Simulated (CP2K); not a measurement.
# GeHF3 (SMILES [F][GeH]([F])[F]): AM1

Aim: the energy change on altering one bond length of GeHF3 at AM1, from 2 runs. 

The calculation is run with CP2K 2026.2.

1 further run of the same task is left out (set aside as unsound or not needed).

## 1. The structure to begin with

GeHF3 has 5 atoms, charge 0, and is taken as a singlet. SMILES: `[F][GeH]([F])[F]`. The coordinates come from a PBE0-D4/def2-TZVP relaxation.

Bond lengths: F1–Ge2 1.707 Å, Ge2–F3 1.707 Å, Ge2–F4 1.707 Å, Ge2–H5 1.516 Å. Angles: F1–Ge2–F3 106.4°, F1–Ge2–F4 106.4°, F3–Ge2–F4 106.4°, F1–Ge2–H5 112.4°, F3–Ge2–H5 112.4°, F4–Ge2–H5 112.4°.

## 2. The energy at AM1

run.inp reads:

```
&global
 project_name run
 run_type ENERGY
 print_level MEDIUM
&end global

&force_eval
 method QUICKSTEP
 &dft
  &qs
   method AM1
   eps_default 1.0E-10
   &se
    &coulomb
     cutoff [angstrom] 50
     rc_range [angstrom] 0
    &end coulomb
    &exchange
     cutoff [angstrom] 50
     rc_range [angstrom] 0
    &end exchange
   &end se
  &end qs
  &poisson
   periodic NONE
   poisson_solver ANALYTIC
  &end poisson
  &scf
   scf_guess ATOMIC
   eps_scf 1.0E-06
   max_scf 100
   added_mos 4
   &diagonalization
    algorithm STANDARD
   &end diagonalization
   &mixing
    method DIRECT_P_MIXING
    alpha 0.4
   &end mixing
  &end scf
  &print
   &moments
    periodic F
    reference COM
    max_moment 1
   &end moments
   &mo ON
    energies T
    occupation_numbers T
    ndigits 6
    &each
     qs_scf 0
    &end each
    add_last NUMERIC
   &end mo
   &hirshfeld OFF
   &end hirshfeld
  &end print
 &end dft
 &subsys
  &cell
   abc 10.3 10.5 10.7
   periodic NONE
  &end cell
  &coord
   F      4.461650     4.230050     6.693500
   Ge     4.807050     4.955450     5.187200
   F      4.038350     6.479850     5.199200
   F      4.003350     4.020150     4.006500
   H      6.296650     5.061450     4.924800
  &end coord
 &end subsys
&end force_eval
```

Command:

```sh
$ OMP_NUM_THREADS=1 cp2k.psmp run.inp > run.out
```

Output:

```text
CP2K| version string:                                       CP2K version 2026.2
[...]
 GLOBAL| Method name                                                        CP2K
[...]
 GLOBAL| Run type                                                         ENERGY
[...]
                             - Atoms:                                          5
[...]
                             - Spherical basis functions:                     17
[...]
 Number of electrons:                                                         26
[...]
     1 P_Mix/Diag. 0.40E+00    0.0     0.69268069       -53.9341284883 -5.39E+01
[...]
    16 DIIS/Diag.  0.84E-07    0.0     0.00000014       -57.1199135123 -1.78E-12
  *** SCF run converged in    16 steps ***
  Core-core repulsion energy [eV]:                           1482.44823448795205
  Core Hamiltonian energy [eV]:                             -2669.41290882300427
  Two-electron integral energy [eV]:                         -734.69443620483651
  Electronic energy [eV]:                                   -3036.76012692542281
  Total energy [eV]:                                        -1554.31189243747076
  Atomic reference energy [eV]:                              1545.57454399454446
  Heat of formation [kcal/mol]:                              -201.48805765593559
[...]
 SE_DIPOLE| Moment [Debye]         -2.44556942      -0.17355629       0.43019147
 SE_DIPOLE| Derivative [a.u.]       0.00000000       0.00000000       0.00000000
 ENERGY| Total FORCE_EVAL ( QS ) energy [hartree]            -57.119913512335970
[...]
```

It took 0.28 s on 1 thread of Arm Neoverse V1, shared host.

## 3. The distorted shape, same level

calc.inp reads:

```
&GLOBAL
  PROJECT_NAME calc
  RUN_TYPE ENERGY
  PRINT_LEVEL MEDIUM
&END GLOBAL

&FORCE_EVAL
  METHOD Quickstep
  &DFT
    CHARGE 0
    MULTIPLICITY 1
    &QS
      METHOD AM1
      EPS_DEFAULT 1.0E-10
      &SE
        &COULOMB
          CUTOFF [angstrom] 50
          RC_RANGE [angstrom] 0
        &END COULOMB
        &EXCHANGE
          CUTOFF [angstrom] 50
          RC_RANGE [angstrom] 0
        &END EXCHANGE
      &END SE
    &END QS
    &POISSON
      PERIODIC NONE
      POISSON_SOLVER ANALYTIC
    &END POISSON
    &SCF
      SCF_GUESS ATOMIC
      EPS_SCF 1.0E-06
      MAX_SCF 100
      ADDED_MOS 4
      &DIAGONALIZATION
        ALGORITHM STANDARD
      &END DIAGONALIZATION
      &MIXING
        METHOD DIRECT_P_MIXING
        ALPHA 0.4
      &END MIXING
    &END SCF
    # extra output
    &PRINT
      &MOMENTS
        PERIODIC F
        REFERENCE COM
        MAX_MOMENT 1
      &END MOMENTS
      &MO ON
        ENERGIES T
        OCCUPATION_NUMBERS T
        NDIGITS 6
        &EACH
          QS_SCF 0
        &END EACH
        ADD_LAST NUMERIC
      &END MO
      &HIRSHFELD OFF
      &END HIRSHFELD
    &END PRINT
  &END DFT
  &SUBSYS
    # box in angstrom
    &CELL
      ABC [angstrom] 10.3 10.6 11.4
      PERIODIC NONE
    &END CELL
    &COORD
      F      4.288942     3.993742     7.420092
      Ge     4.807050     5.081858     5.160608
      F      4.038350     6.606258     5.172608
      F      4.003350     4.146558     3.979908
      H      6.296650     5.187858     4.898208
    &END COORD
  &END SUBSYS
&END FORCE_EVAL
```

Command:

```sh
$ OMP_NUM_THREADS=1 cp2k.psmp calc.inp > calc.out
```

Output:

```text
CP2K| version string:                                       CP2K version 2026.2
[...]
 GLOBAL| Method name                                                        CP2K
[...]
 GLOBAL| Run type                                                         ENERGY
[...]
                             - Atoms:                                          5
[...]
                             - Spherical basis functions:                     17
[...]
 Number of electrons:                                                         26
[...]
     1 P_Mix/Diag. 0.40E+00    0.0     0.80233502       -54.0978014846 -5.41E+01
[...]
    19 DIIS/Diag.  0.29E-06    0.0     0.00000079       -56.9808870254 -2.98E-12
  *** SCF run converged in    19 steps ***
  Core-core repulsion energy [eV]:                           1321.45316258306889
  Core Hamiltonian energy [eV]:                             -2654.07282773079942
  Two-electron integral energy [eV]:                         -435.81824837719677
  Electronic energy [eV]:                                   -2871.98195191939749
  Total energy [eV]:                                        -1550.52878933632883
  Atomic reference energy [eV]:                              1545.57454399454446
  Heat of formation [kcal/mol]:                              -114.24762072700098
[...]
 SE_DIPOLE| Moment [Debye]         -2.64266114      -1.14572736       2.44103857
 SE_DIPOLE| Derivative [a.u.]       0.00000000       0.00000000       0.00000000
 ENERGY| Total FORCE_EVAL ( QS ) energy [hartree]            -56.980887025440467
[...]
```

Run time: 0.28 s. Hardware: 1 thread of Arm Neoverse V1, shared host.

## 4. Summary of results

At AM1:

| quantity | value |
| --- | --- |
| first shape: total energy | -57.11991 Eh |
| first shape: dipole moment | 2.49 D |
| first shape: HOMO energy | -13.05 eV |
| first shape: LUMO energy | -0.15 eV |
| first shape: HOMO–LUMO gap | 12.90 eV |
| first shape: heat of formation | -201.5 kcal/mol |
| distorted shape: total energy | -56.98089 Eh |
| distorted shape: dipole moment | 3.78 D |
| distorted shape: HOMO energy | -11.27 eV |
| distorted shape: LUMO energy | -1.94 eV |
| distorted shape: HOMO–LUMO gap | 9.33 eV |
| distorted shape: heat of formation | -114.2 kcal/mol |
| energy change with the F1–Ge2 bond stretched from 1.707 to 2.561 Å | 3.783 eV |

In words: With the F1–Ge2 bond stretched from 1.707 to 2.561 Å the energy rises by 3.78 eV (365 kJ/mol). The first shape isn't relaxed at this level, so the change isn't measured from a minimum. A restricted reference can't describe the breaking bond well at this length.
